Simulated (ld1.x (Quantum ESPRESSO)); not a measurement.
# An RRKJ potential for xenon, from input to tests

Task: generate the file, and judge it by its errors in other configurations, its logarithmic derivatives, its ghosts and its cutoff.

Program: ld1.x (Quantum ESPRESSO) 7.5. Reference atom: PBE, scalar-relativistic, spherical and spin-unpolarised. All values are calculated.

### Step 1. Settings

The settings as typed:

| Quantity | Value |
| --- | --- |
| element | xenon (Xe, Z = 54) |
| type | norm-conserving RRKJ (Kleinman–Bylander form) |
| frozen core | [Kr] 4d10 |
| valence charge | 8 |
| reference configuration | 5s2 5p6 |
| partial waves | 5s (bound): rc 1.45 bohr; 5p (bound): rc 1.65 bohr; 5d channel at -0.05 Ry: rc 1.65 bohr |
| local potential | the d channel |
| core correction | a·sin(br)/r model core, default radius (core density twice the valence density) |

### Step 2. Generating the potential

Contents of Xe.in:

```
 &input
   title='Xe', zed=54., rel=1, dft='PBE', iswitch=3,
   config='[Xe] 5d-2',
   nld=3, rlderiv=1.80, eminld=-3.0, emaxld=5.0, deld=0.02
 /
 &inputp
   pseudotype=2, tm=.false., rho0=0.005, lloc=2,
   nlcc=.true.,
   file_pseudopw='Xe.UPF', file_wfcaegen='ae.wfc', file_wfcncgen='nc.wfc', file_beta='beta', file_chi='chi'
 /
3
5S  1  0   2.00   0.00  1.45  1.45  0.0
5P  2  1   6.00   0.00  1.65  1.65  0.0
5D  3  2  -2.00  -0.05  1.65  1.65  0.0
 &test
   configts(1)='5s2 5p6'
 /
```

Started as:

```
$ ld1.x < Xe.in > Xe.out
```

The output, Xe.out (without the banner and most projector matrices):

```text
     Program LD1 v.7.5
     --------------------------- All-electron run ----------------------------

     Xe
     scalar relativistic calculation

     atomic number is 54.00
     dft =PBE   lsd =0 sic =0 latt =0  beta=0.20 tr2=1.0E-14
     Exchange-correlation= PBE
                           (   1   4   3   4   0   0   0)
     mesh =1249 r(mesh) = 100.58629 a.u. xmin = -7.00 dx = 0.01250
     1 Ry =  13.60569312 eV, c = 137.03599908

     n l     nl                  e(Ry)          e(Ha)          e(eV)
     1 0     1S 1( 2.00)     -2526.4007     -1263.2004    -34373.4330
     2 0     2S 1( 2.00)      -393.1833      -196.5917     -5349.5317
     2 1     2P 1( 6.00)      -352.7871      -176.3936     -4799.9136
     3 0     3S 1( 2.00)       -80.4220       -40.2110     -1094.1965
     3 1     3P 1( 6.00)       -67.3771       -33.6886      -916.7128
     4 0     4S 1( 2.00)       -14.5129        -7.2564      -197.4576
     4 1     4P 1( 6.00)       -10.3830        -5.1915      -141.2679
     3 2     3D 1(10.00)       -48.0391       -24.0195      -653.6050
     5 0     5S 1( 2.00)        -1.4510        -0.7255       -19.7418
     5 1     5P 1( 6.00)        -0.6052        -0.3026        -8.2343
     4 2     4D 1(10.00)        -4.3646        -2.1823       -59.3839

     final scf error:  5.2E-15 reached in  25 iterations

     Etot =  -14894.609192 Ry,   -7447.304596 Ha, -202651.481857 eV

     Ekin =   15663.703198 Ry,    7831.851599 Ha,  213115.538880 eV
     Encl =  -36050.884928 Ry,  -18025.442464 Ha, -490497.277146 eV
     Eh   =    5865.745220 Ry,    2932.872610 Ha,   79807.529395 eV
     Exc  =    -373.172681 Ry,    -186.586341 Ha,   -5077.272986 eV

     normalization and overlap integrals

     s(1S/1S) =  1.000000  <r> =   0.0267  <r2> =    0.0010  r(max) =   0.0172
     s(2S/2S) =  1.000000  <r> =   0.1146  <r2> =    0.0155  r(max) =   0.0964
     s(2P/2P) =  1.000000  <r> =   0.1003  <r2> =    0.0123  r(max) =   0.0780
     s(3S/3S) =  1.000000  <r> =   0.3064  <r2> =    0.1073  r(max) =   0.2790
     s(3P/3P) =  1.000000  <r> =   0.3044  <r2> =    0.1074  r(max) =   0.2721
     s(4S/4S) =  1.000000  <r> =   0.7167  <r2> =    0.5800  r(max) =   0.6610
     s(4P/4P) =  1.000000  <r> =   0.7649  <r2> =    0.6661  r(max) =   0.6949
     s(3D/3D) =  1.000000  <r> =   0.2809  <r2> =    0.0933  r(max) =   0.2256
     s(5S/5S) =  1.000000  <r> =   1.8617  <r2> =    3.9258  r(max) =   1.6258
     s(5P/5P) =  1.000000  <r> =   2.3133  <r2> =    6.1813  r(max) =   1.9127
     s(4D/4D) =  1.000000  <r> =   0.8768  <r2> =    0.8980  r(max) =   0.7490

     ------------------------ End of All-electron run ------------------------

     --------------------- Generating NC pseudopotential ---------------------

      Generating local pot.: lloc=2, matching radius rcloc =   1.6500

      Computing core charge for nlcc:

       r > 1.31 : true rho core
       r < 1.31 : rho core = a sin(br)/r    a=   9.55  b=   2.06

      Integrated core pseudo-charge :   7.79

      Wfc   5S  rcut= 1.435  Estimated cut-off energy=       20.11 Ry
      Using 4 Bessel functions for this wfc, rho(0) = 0.005
      This function has    0 nodes for 0 < r <    1.435

      Wfc   5P  rcut= 1.667  Estimated cut-off energy=       61.50 Ry
      This function has    0 nodes for 0 < r <    1.667

     ------------------- End of pseudopotential generation -------------------

     [... the all-electron block is printed once more ...]


     Computing logarithmic derivative in   1.80812
     Computing logarithmic derivative in   1.80812
     Computing the partial wave expansion
     R is outside the sphere for l=    0 j= 0.00
     R is outside the sphere for l=    1 j= 0.00
       no projector for channel:   2

     ---------------------- Testing the pseudopotential ----------------------

     Xe
     scalar relativistic calculation

     atomic number is 54.00   valence charge is  8.00
     dft =PBE   lsd =0 sic =0 latt =0  beta=0.20 tr2=1.0E-14
     mesh =1249 r(mesh) = 100.58629 xmin = -7.00 dx = 0.01250

     n l     nl             e AE (Ry)        e PS (Ry)    De AE-PS (Ry)
     1 0     5S   1( 2.00)       -1.45100       -1.45101        0.00001
     2 1     5P   1( 6.00)       -0.60521       -0.60522        0.00000

     eps = 7.2E-18  iter =  4

     Etot =  -14894.609192 Ry,   -7447.304596 Ha, -202651.481857 eV
     Etotps =   -42.475059 Ry,     -21.237530 Ha,    -577.902621 eV

     Ekin =       8.185428 Ry,       4.092714 Ha,     111.368422 eV
     Encl =     -51.239516 Ry,     -25.619758 Ha,    -697.149132 eV
     Ehrt =      26.204969 Ry,      13.102485 Ha,     356.536771 eV
     Ecxc =     -17.711051 Ry,      -8.855525 Ha,    -240.971119 eV
     (Ecc =     -11.024653 Ry,      -5.512326 Ha,    -149.998039 eV)
     Epseu=      -7.914890 Ry,      -3.957445 Ha,    -107.687564 eV

     ---------------------- End of pseudopotential test ----------------------
```

Wall time 2.5 s (1 thread, shared host). (Generation and the later configuration tests together.)

Partial waves on a coarse radial grid (AE all-electron, PS pseudo):

```csv
r (bohr),5s AE,5s PS
0.082,-0.1941,0.0150
0.165,0.1640,0.0326
0.248,0.2803,0.0545
0.330,0.0661,0.0812
0.413,-0.2131,0.1129
0.495,-0.3933,0.1483
0.578,-0.4405,0.1875
0.660,-0.3750,0.2297
0.742,-0.2370,0.2763
0.825,-0.0612,0.3296
0.908,0.1226,0.3907
0.990,0.2939,0.4588
1.072,0.4449,0.5331
1.155,0.5723,0.6109
1.238,0.6734,0.6857
1.320,0.7484,0.7506
1.402,0.8012,0.8012
1.485,0.8347,0.8347
1.568,0.8514,0.8514
1.650,0.8539,0.8539
1.733,0.8450,0.8450
1.815,0.8273,0.8273
1.898,0.8022,0.8022
1.980,0.7724,0.7724
2.062,0.7388,0.7388
2.145,0.7024,0.7024
```

### Step 3. Transferability test

Contents of Xe.test.in:

```
 &input
   title='Xe', zed=54., rel=1, dft='PBE', iswitch=2,
   config='[Xe] 5d-2'
 /
 &test
   file_pseudo='Xe.UPF', nconf=7,
   configts(1)='5s2 5p6',
   configts(2)='5s2 5p5',
   configts(3)='5s2 5p4',
   configts(4)='5s2 5p3',
   configts(5)='5s1 5p6',
   configts(6)='5s2 5p2',
   configts(7)='5s2 5p5.5'
 /
```

Started as:

```
$ ld1.x < Xe.test.in > Xe.test.out
```

Xe.test.out, the pseudopotential blocks, each with the warnings that came before it:

```text
     ---------------------- Testing the pseudopotential ----------------------

     Xe
     scalar relativistic calculation

     atomic number is 54.00   valence charge is  8.00
     dft =PBE   lsd =0 sic =0 latt =0  beta=0.20 tr2=1.0E-14
     mesh =1249 r(mesh) = 100.58629 xmin = -7.00 dx = 0.01250

     n l     nl             e AE (Ry)        e PS (Ry)    De AE-PS (Ry)
     1 0     5S   1( 2.00)       -1.45100       -1.45101        0.00001
     2 1     5P   1( 6.00)       -0.60521       -0.60522        0.00000

     eps = 8.8E-15  iter = 19

     Etot =  -14894.609192 Ry,   -7447.304596 Ha, -202651.481857 eV
     Etotps =   -42.475058 Ry,     -21.237529 Ha,    -577.902603 eV

     Ekin =       8.185429 Ry,       4.092715 Ha,     111.368440 eV
     Encl =     -51.239516 Ry,     -25.619758 Ha,    -697.149130 eV
     Ehrt =      26.204969 Ry,      13.102485 Ha,     356.536771 eV
     Ecxc =     -17.711051 Ry,      -8.855525 Ha,    -240.971119 eV
     (Ecc =     -11.024653 Ry,      -5.512326 Ha,    -149.998039 eV)
     Epseu=      -7.914890 Ry,      -3.957445 Ha,    -107.687566 eV

     ---------------------- End of pseudopotential test ----------------------

     ---------------------- Testing the pseudopotential ----------------------

     Xe
     scalar relativistic calculation

     atomic number is 54.00   valence charge is  8.00
     dft =PBE   lsd =0 sic =0 latt =0  beta=0.20 tr2=1.0E-14
     mesh =1249 r(mesh) = 100.58629 xmin = -7.00 dx = 0.01250

     n l     nl             e AE (Ry)        e PS (Ry)    De AE-PS (Ry)
     1 0     5S   1( 2.00)       -2.13716       -2.13709       -0.00007
     2 1     5P   1( 5.00)       -1.25006       -1.24998       -0.00008

     eps = 1.8E-15  iter = 12

     Etot =  -14893.687743 Ry,   -7446.843871 Ha, -202638.944900 eV
     Etotps =   -41.553376 Ry,     -20.776688 Ha,    -565.362477 eV
     dEtot_ae =       0.921449 Ry
     dEtot_ps =       0.921682 Ry,   Delta E=      -0.000233 Ry

     Ekin =       7.755817 Ry,       3.877908 Ha,     105.523261 eV
     Encl =     -45.591647 Ry,     -22.795824 Ha,    -620.305958 eV
     Ehrt =      21.104296 Ry,      10.552148 Ha,     287.138581 eV
     Ecxc =     -17.080321 Ry,      -8.540160 Ha,    -232.389600 eV
     (Ecc =     -11.024653 Ry,      -5.512326 Ha,    -149.998039 eV)
     Epseu=      -7.741521 Ry,      -3.870761 Ha,    -105.328761 eV

     ---------------------- End of pseudopotential test ----------------------

     ---------------------- Testing the pseudopotential ----------------------

     Xe
     scalar relativistic calculation

     atomic number is 54.00   valence charge is  8.00
     dft =PBE   lsd =0 sic =0 latt =0  beta=0.20 tr2=1.0E-14
     mesh =1249 r(mesh) = 100.58629 xmin = -7.00 dx = 0.01250

     n l     nl             e AE (Ry)        e PS (Ry)    De AE-PS (Ry)
     1 0     5S   1( 2.00)       -2.88865       -2.88886        0.00021
     2 1     5P   1( 4.00)       -1.95736       -1.95726       -0.00010

     eps = 8.3E-15  iter = 11

     Etot =  -14892.089090 Ry,   -7446.044545 Ha, -202617.194117 eV
     Etotps =   -39.954363 Ry,     -19.977181 Ha,    -543.606800 eV
     dEtot_ae =       2.520102 Ry
     dEtot_ps =       2.520695 Ry,   Delta E=      -0.000593 Ry

     Ekin =       7.099122 Ry,       3.549561 Ha,      96.588475 eV
     Encl =     -39.509683 Ry,     -19.754841 Ha,    -537.556620 eV
     Ehrt =      16.218772 Ry,       8.109386 Ha,     220.667637 eV
     Ecxc =     -16.369841 Ry,      -8.184920 Ha,    -222.723031 eV
     (Ecc =     -11.024653 Ry,      -5.512326 Ha,    -149.998039 eV)
     Epseu=      -7.392733 Ry,      -3.696367 Ha,    -100.583261 eV

     ---------------------- End of pseudopotential test ----------------------

     BEWARE! Errors in PS-KS equations
     Warning: n=1, l=0 expected 0 nodes, found 1
     Warning: n=2, l=1 expected 0 nodes, found 2
     ---------------------- Testing the pseudopotential ----------------------

     Xe
     scalar relativistic calculation

     atomic number is 54.00   valence charge is  8.00
     dft =PBE   lsd =0 sic =0 latt =0  beta=0.20 tr2=1.0E-14
     mesh =1249 r(mesh) = 100.58629 xmin = -7.00 dx = 0.01250

     n l     nl             e AE (Ry)        e PS (Ry)    De AE-PS (Ry)
     1 0     5S   1( 2.00)       -3.69193       -3.76036        0.06843  !
     2 1     5P   1( 3.00)       -2.71470       -4.45662        1.74192  !

     eps = 6.5E-15  iter =144

     Etot =  -14889.757517 Ry,   -7444.878759 Ha, -202585.471457 eV
     Etotps =   -35.921899 Ry,     -17.960949 Ha,    -488.742330 eV
     dEtot_ae =       4.851675 Ry
     dEtot_ps =       6.553159 Ry,   Delta E=      -1.701484 Ry

     Ekin =      -2.477090 Ry,      -1.238545 Ha,     -33.702524 eV
     Encl =     -19.704195 Ry,      -9.852098 Ha,    -268.089235 eV
     Ehrt =       4.316065 Ry,       2.158033 Ha,      58.723057 eV
     Ecxc =     -13.625259 Ry,      -6.812630 Ha,    -185.381094 eV
     (Ecc =     -11.024653 Ry,      -5.512326 Ha,    -149.998039 eV)
     Epseu=      -4.431420 Ry,      -2.215710 Ha,     -60.292534 eV

     ---------------------- End of pseudopotential test ----------------------

     ---------------------- Testing the pseudopotential ----------------------

     Xe
     scalar relativistic calculation

     atomic number is 54.00   valence charge is  8.00
     dft =PBE   lsd =0 sic =0 latt =0  beta=0.20 tr2=1.0E-14
     mesh =1249 r(mesh) = 100.58629 xmin = -7.00 dx = 0.01250

     n l     nl             e AE (Ry)        e PS (Ry)    De AE-PS (Ry)
     1 0     5S   1( 1.00)       -2.19052       -2.19248        0.00195
     2 1     5P   1( 6.00)       -1.29223       -1.29245        0.00022

     eps = 6.9E-15  iter =  9

     Etot =  -14892.795053 Ry,   -7446.397526 Ha, -202626.799228 eV
     Etotps =   -40.659806 Ry,     -20.329903 Ha,    -553.204845 eV
     dEtot_ae =       1.814140 Ry
     dEtot_ps =       1.815252 Ry,   Delta E=      -0.001112 Ry

     Ekin =       8.250843 Ry,       4.125421 Ha,     112.258438 eV
     Encl =     -45.456180 Ry,     -22.728090 Ha,    -618.462839 eV
     Ehrt =      20.789996 Ry,      10.394998 Ha,     282.862309 eV
     Ecxc =     -16.945602 Ry,      -8.472801 Ha,    -230.556654 eV
     (Ecc =     -11.024653 Ry,      -5.512326 Ha,    -149.998039 eV)
     Epseu=      -7.298864 Ry,      -3.649432 Ha,     -99.306098 eV

     ---------------------- End of pseudopotential test ----------------------

     BEWARE! Errors in PS-KS equations
     ---------------------- Testing the pseudopotential ----------------------

     Xe
     scalar relativistic calculation

     atomic number is 54.00   valence charge is  8.00
     dft =PBE   lsd =0 sic =0 latt =0  beta=0.20 tr2=1.0E-14
     mesh =1249 r(mesh) = 100.58629 xmin = -7.00 dx = 0.01250

     n l     nl             e AE (Ry)        e PS (Ry)    De AE-PS (Ry)
     1 0     5S   1( 2.00)       -4.53805       -4.20542       -0.33263  !
     2 1     5P   1( 2.00)       -3.51362       -3.96726        0.45364  !

     eps = 3.4E-15  iter = 55

     Etot =  -14886.647427 Ry,   -7443.323714 Ha, -202543.156526 eV
     Etotps =   -27.370015 Ry,     -13.685008 Ha,    -372.388030 eV
     dEtot_ae =       7.961765 Ry
     dEtot_ps =      15.105043 Ry,   Delta E=      -7.143278 Ry

     Ekin =     -16.345363 Ry,      -8.172681 Ha,    -222.389992 eV
     Encl =       0.000000 Ry,       0.000000 Ha,       0.000000 eV
     Ehrt =       0.000000 Ry,       0.000000 Ha,       0.000000 eV
     Ecxc =     -11.024653 Ry,      -5.512326 Ha,    -149.998039 eV
     (Ecc =     -11.024653 Ry,      -5.512326 Ha,    -149.998039 eV)

     ---------------------- End of pseudopotential test ----------------------

     ---------------------- Testing the pseudopotential ----------------------

     Xe
     scalar relativistic calculation

     atomic number is 54.00   valence charge is  8.00
     dft =PBE   lsd =0 sic =0 latt =0  beta=0.20 tr2=1.0E-14
     mesh =1249 r(mesh) = 100.58629 xmin = -7.00 dx = 0.01250

     n l     nl             e AE (Ry)        e PS (Ry)    De AE-PS (Ry)
     1 0     5S   1( 2.00)       -1.78474       -1.78469       -0.00006
     2 1     5P   1( 5.50)       -0.91877       -0.91873       -0.00004

     eps = 4.3E-15  iter = 15

     Etot =  -14894.229107 Ry,   -7447.114554 Ha, -202646.310534 eV
     Etotps =   -42.094868 Ry,     -21.047434 Ha,    -572.729852 eV
     dEtot_ae =       0.380085 Ry
     dEtot_ps =       0.380190 Ry,   Delta E=      -0.000105 Ry

     Ekin =       7.999834 Ry,       3.999917 Ha,     108.843288 eV
     Encl =     -48.483466 Ry,     -24.241733 Ha,    -659.651156 eV
     Ehrt =      23.644236 Ry,      11.822118 Ha,     321.696225 eV
     Ecxc =     -17.407561 Ry,      -8.703780 Ha,    -236.841930 eV
     (Ecc =     -11.024653 Ry,      -5.512326 Ha,    -149.998039 eV)
     Epseu=      -7.847912 Ry,      -3.923956 Ha,    -106.776279 eV

     ---------------------- End of pseudopotential test ----------------------
```

2 tests gave no usable energy difference (5s2 5p3; 5s2 5p2).

The tests as a table, with energies relative to 5s2 5p6.

| valence configuration | charge | ΔE all-electron (eV) | error AE − PS (meV) |
| --- | --- | --- | --- |
| 5s2 5p5 | +1 | 12.537 | -3.2 |
| 5s2 5p4 | +2 | 34.288 | -8.1 |
| 5s1 5p6 | +1 | 24.683 | -15 |
| 5s2 5p5.5 | +0.5 | 5.171 | -1.4 |

### Step 4. Scattering by logarithmic derivatives

Taken from the files of the generation run. The phase is arctan(r·u′/u) with u = r·R, unwrapped, with energies in Ry. A pole is an energy at which the radial function vanishes at the test radius. The pseudo phase is shifted by a multiple of π to meet the all-electron one at the reference energy. Levels narrower than the energy grid can be missing from the poles. The last column is the largest difference on the grid between −1 and +1 Ry.

```tsv
channel	radius (bohr)	reference (Ry)	poles AE	poles PS	window around the reference with phases within 0.05 rad (Ry)	largest difference near zero (rad)
s	1.81	-1.45	3.17	0.41, 4.88	below -0.2	2.726
p	1.81	-0.61	none	none	the whole range	0.005
d	1.81	-0.05	none	1.14	-2.3 to 0.5	0.370
```

Phases (rad) along the scan:

```csv
E (Ry),s AE,s PS,d AE,d PS
-3.00,0.831,0.817,1.375,1.298
-2.52,0.585,0.571,1.340,1.284
-2.04,0.172,0.163,1.309,1.268
-1.56,-0.371,-0.371,1.278,1.248
-1.08,-0.809,-0.813,1.243,1.225
-0.60,-1.073,-1.094,1.202,1.194
-0.12,-1.230,-1.287,1.151,1.151
0.36,-1.331,-1.526,1.084,1.069
0.84,-1.401,-4.127,0.992,0.622
1.32,-1.452,-4.454,0.856,-1.796
1.80,-1.492,-4.537,0.643,-1.967
2.28,-1.524,-4.586,0.306,-2.059
2.76,-1.551,-4.621,-0.154,-2.151
3.24,-1.574,-4.648,-0.595,-2.262
3.72,-1.595,-4.671,-0.900,-2.406
4.20,-1.614,-4.689,-1.092,-2.601
4.68,-1.633,-4.706,-1.216,-2.862
```

### Step 5. Plane-wave convergence, by spherical Bessel functions

This step uses the generator's waves and projectors in a separate script. Basis: spherical Bessel functions vanishing at 20 bohr, q² up to the cutoff; potential fixed at the reference.

All-electron valence levels (Ry): 5s -1.4510, 5p -0.6052. The lowest levels of each channel (Ry) by cutoff; the last column sums, over occupied levels, occupation times the distance from the level at 400 Ry. A positive value at high cutoff is not a bound level.

```csv
cutoff (Ry),s #1,s #2,p #1,p #2,d #1,f #1,Σ f·Δε (mRy)
8,-12.5942,-1.3051,-0.6031,0.0288,0.0665,0.1172,306.6
15,-30.1891,-1.4302,-0.6048,0.0287,0.0662,0.1172,46.5
30,-45.4846,-1.4425,-10.6977,-0.6049,0.0661,0.1172,21.0
35,-46.3785,-1.4471,-14.2364,-0.6053,0.0661,0.1172,9.6
45,-46.9329,-1.4496,-17.8993,-0.6054,0.0659,0.1172,3.9
70,-47.5201,-1.4508,-20.6445,-0.6055,0.0658,0.1172,1.2
80,-47.5967,-1.4511,-21.1143,-0.6055,0.0658,0.1172,0.5
100,-47.6236,-1.4512,-21.5055,-0.6055,0.0656,0.1172,0.2
400,-47.6751,-1.4513,-21.5733,-0.6055,0.0654,0.1172,0.0
```

The sum stays within 10 mRy from 35 Ry and within 1 mRy from 80 Ry. The sum leaves out empty levels, which can need more. Ghost test: ghost states, bound below the all-electron valence or empty levels of the same l: s at -648.7 eV, p at -293.5 eV.

### Step 6. Outcome

| quantity | value |
| --- | --- |
| cutoffs for 10 and 1 mRy, occupied levels | 35 Ry and 80 Ry |
| bound ghosts | s at -648.65 eV, p at -293.52 eV |
| largest test error (AE − PS) | -15 meV, for 5s1 5p6 (2 tests unsolved) |
| largest phase difference near zero energy, channels read | 2.726 rad |

**Reading.** A bound ghost (s, p) makes it unfit for use: electrons can fall into a state that the atom doesn't have. By total energies transferability is good where solved: the largest error is 15 meV on 24.7 eV, for 5s1 5p6. Atomic tests can pass in spite of a ghost, since they solve only for the levels asked. Of the tests 2 gave no usable energy difference, which is a warning in itself. It counts as soft on the atom at that tolerance, with 35 Ry needed at the looser tolerance. The slowest occupied level is 5s: taken alone it needs 70 Ry to come within 1 mRy, against 25 Ry for 5p. Of the channels read, s scatters worst near zero energy, by up to 2.73 rad. The pseudo curves have poles with no partner nearby in the atom's: s at 0.41 Ry, d at 1.14 Ry. At positive energy that is a spurious or a displaced resonance. These are tests on the free atom; a crystal test is still owed.
